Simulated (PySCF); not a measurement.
# SeF6 (selenium hexafluoride) at 5 levels

Aim: a comparison of 5 runs (B3LYP/def2-SVP, BHLYP/def2-SVP, CAM-B3LYP/def2-SVP, M06-2X/def2-SVP, PBE0/def2-SVP) of SeF6 (selenium hexafluoride). Input form: a Python script.

The results are computed with PySCF 2.14.0.

9 further runs of the same task are left out: 5 that didn't finish, 4 set aside as unsound or not needed.

## Step 1: Starting point

SeF6: 7 atoms, total charge 0, spin state singlet. SMILES: `F[Se](F)(F)(F)(F)F`. The Se2–F5 distance was set to 3.768 Å, away from the relaxed value. At this shape a bond of the SMILES string is far longer than usual.

Bond lengths: F1–Se2 1.714 Å, Se2–F3 1.714 Å, Se2–F4 1.712 Å, Se2–F6 1.713 Å, Se2–F7 1.713 Å. Angles: F1–Se2–F3 90.0°, F1–Se2–F4 90.0°, F1–Se2–F6 179.9°, F1–Se2–F7 89.9°, F3–Se2–F4 89.9°, F3–Se2–F6 90.0°, F3–Se2–F7 90.0°, F4–Se2–F6 90.1°, F4–Se2–F7 179.9°, F6–Se2–F7 90.0°.

## Step 2: A single-point energy at B3LYP/def2-SVP (run 1)

The input, start.xyz:

```xyz
7
F6Se
F      1.192288    -2.310693     0.628564
Se     1.696038    -0.699903     0.925244
F      3.109648    -1.283783     1.699154
F      0.870418    -0.717153     2.424534
F     -1.414050     0.583790    -0.771020
F      2.200348     0.910637     1.219724
F      2.523888    -0.684123    -0.574726
```

The input, calc.py:

```python
from pyscf import gto, dft

mol = gto.M(
    atom='start.xyz',
    max_memory=1860,
    basis='def2-svp',
    charge=0,
    verbose=4,
)

mf = dft.RKS(mol)
mf.xc = 'b3lyp'
mf.grids.level = 5
mf.conv_tol = 1e-10
mf.kernel()
if not mf.converged:
    mf = mf.newton().run(mf.mo_coeff, mf.mo_occ)

energy = mf.e_tot
print('E(%s) = %.9f' % ('B3LYP', energy))
```

Launch:

```
$ OMP_NUM_THREADS=1 python calc.py
```

Output:

```text
PySCF version 2.14.0

[... 64 lines left out ...]
WARN: HOMO -0.234959458823557 == LUMO -0.234805734518866
[... 35 lines left out ...]
SCF not converged.
[... 55 lines left out ...]
converged SCF energy = -2999.55735438206
E(B3LYP) = -2999.557354382
```

Run time: 3.1 min. Hardware: 1 thread of Arm Neoverse V1, shared host; peak memory 0.75 GiB.

## Step 3: The energy at BHLYP/def2-SVP (run 2)

The input, run.py:

```python
from pyscf import gto, dft

system = gto.M(
    atom=[
    ('F', (1.192288, -2.310693, 0.628564)),
    ('Se', (1.696038, -0.699903, 0.925244)),
    ('F', (3.109648, -1.283783, 1.699154)),
    ('F', (0.870418, -0.717153, 2.424534)),
    ('F', (-1.414050, 0.583790, -0.771020)),
    ('F', (2.200348, 0.910637, 1.219724)),
    ('F', (2.523888, -0.684123, -0.574726)),
],
    verbose=4,
    basis='def2-svp',
    max_memory=1860,
)

mf = dft.RKS(system, xc='bhandhlyp')
mf.grids.level = 5
mf.conv_tol = 1e-10
mf.kernel()
if not mf.converged:
    mf = mf.newton().run(mf.mo_coeff, mf.mo_occ)

etot = mf.e_tot
print('Final energy', etot)
```

Launch:

```
$ OMP_NUM_THREADS=1 python run.py
```

Output:

```text
PySCF version 2.14.0

[... 56 lines left out ...]
WARN: HOMO -0.173107809714808 == LUMO -0.172800940367443
[... 7 lines left out ...]
WARN: HOMO -0.232874998329253 == LUMO -0.232773147874634
[... 33 lines left out ...]
SCF not converged.
SCF energy = -2999.22237199684
[... 57 lines left out ...]
converged SCF energy = -2999.22397721884
Final energy -2999.2239772188377
```

Wall time 4.4 min (1 thread of Arm Neoverse V1, shared host); peak memory 0.75 GiB.

Run 3 isn't shown in full; the table further down has it.

## Step 4: The energy at M06-2X/def2-SVP (run 4)

The input, input.py:

```python
from pyscf import gto, dft

system = gto.Mole()
system.atom = '''
F        1.192288      -2.310693       0.628564
Se       1.696038      -0.699903       0.925244
F        3.109648      -1.283783       1.699154
F        0.870418      -0.717153       2.424534
F       -1.414050       0.583790      -0.771020
F        2.200348       0.910637       1.219724
F        2.523888      -0.684123      -0.574726
'''
system.charge = 0
system.max_memory = 1860
system.basis = 'def2-svp'
system.verbose = 3
system.build()

mf = dft.RKS(system, xc='m06-2x')
mf.grids.level = 5
mf.conv_tol = 1e-10
mf.kernel()
if not mf.converged:
    mf = mf.newton().run(mf.mo_coeff, mf.mo_occ)

e_final = mf.e_tot
print('Final energy', e_final)
```

Launch:

```
$ OMP_NUM_THREADS=1 python input.py
```

Output:

```text
SCF not converged.
SCF energy = -2999.3027322707
converged SCF energy = -2999.30273227738
Final energy -2999.3027322773846
```

It took 6.1 min on 1 thread of Arm Neoverse V1, shared host; peak memory 0.95 GiB.

## Step 5: A single-point energy at PBE0/def2-SVP (run 5)

The input, job.py:

```python
from pyscf import gto, dft

mol = gto.M(
    atom='''
F      2.253098    -4.366577     1.187814
Se     3.205047    -1.322625     1.748458
F      5.876383    -2.425998     3.210936
F      1.644852    -1.355223     4.581705
F     -2.672167     1.103203    -1.457017
F      4.158055     1.720855     2.304944
F      4.769457    -1.292805    -1.086075
''',
    charge=0,
    spin=0,
    max_memory=1860,
    basis='def2-svp',
    unit='bohr',
    verbose=3,
)

calc0 = dft.RKS(mol)
calc0.xc = 'pbe0'
calc0.grids.level = 5
calc0.conv_tol = 1e-10
calc0.kernel()
if not calc0.converged:
    calc0 = calc0.newton().run(calc0.mo_coeff, calc0.mo_occ)

energy = calc0.e_tot
print('E = %.10f Eh' % energy)
```

Launch:

```
$ OMP_NUM_THREADS=1 python job.py
```

Output:

```text
SCF not converged.
SCF energy = -2998.67632490548
converged SCF energy = -2998.67826005193
E = -2998.6782600519 Eh
```

Wall time 4.8 min (1 thread of Arm Neoverse V1, shared host); peak memory 0.75 GiB.

## Step 6: The series

| run | level | energy (Eh) | dipole moment (D) | HOMO energy (eV) | LUMO energy (eV) | wall time |
| --- | --- | --- | --- | --- | --- | --- |
| 1 | B3LYP/def2-SVP | -2999.557354 | 2.95 | -9.20 | -8.06 | 3.1 min |
| 2 | BHLYP/def2-SVP | -2999.223977 | 3.16 | -10.16 | -7.68 | 4.4 min |
| 3 | CAM-B3LYP/def2-SVP | -2999.489371 | 3.25 | -10.21 | -7.20 | 5.2 min |
| 4 | M06-2X/def2-SVP | -2999.302732 | 3.36 | -10.09 | -7.41 | 6.1 min |
| 5 | PBE0/def2-SVP | -2998.678260 | 3.05 | -9.34 | -7.98 | 4.8 min |

## Step 7: Results

| quantity | value |
| --- | --- |
| run 5: total energy | -2998.67826 Eh |
| run 5: dipole moment | 3.05 D |
| run 5: HOMO energy | -9.34 eV |
| run 5: LUMO energy | -7.98 eV |
| run 5: HOMO–LUMO gap | 1.36 eV |

The dipole moment (its size) runs from 2.95 D (B3LYP/def2-SVP) to 3.36 D (M06-2X/def2-SVP). The HOMO–LUMO gap runs from 1.14 eV (B3LYP/def2-SVP) to 3.01 eV (CAM-B3LYP/def2-SVP). Totals of different functionals can't be ranked against each other. In runs 1, 2, 3, 4, 5 a closed-shell determinant meets a far-stretched bond, which it describes badly. All runs together took 24 min, the longest 6.1 min.
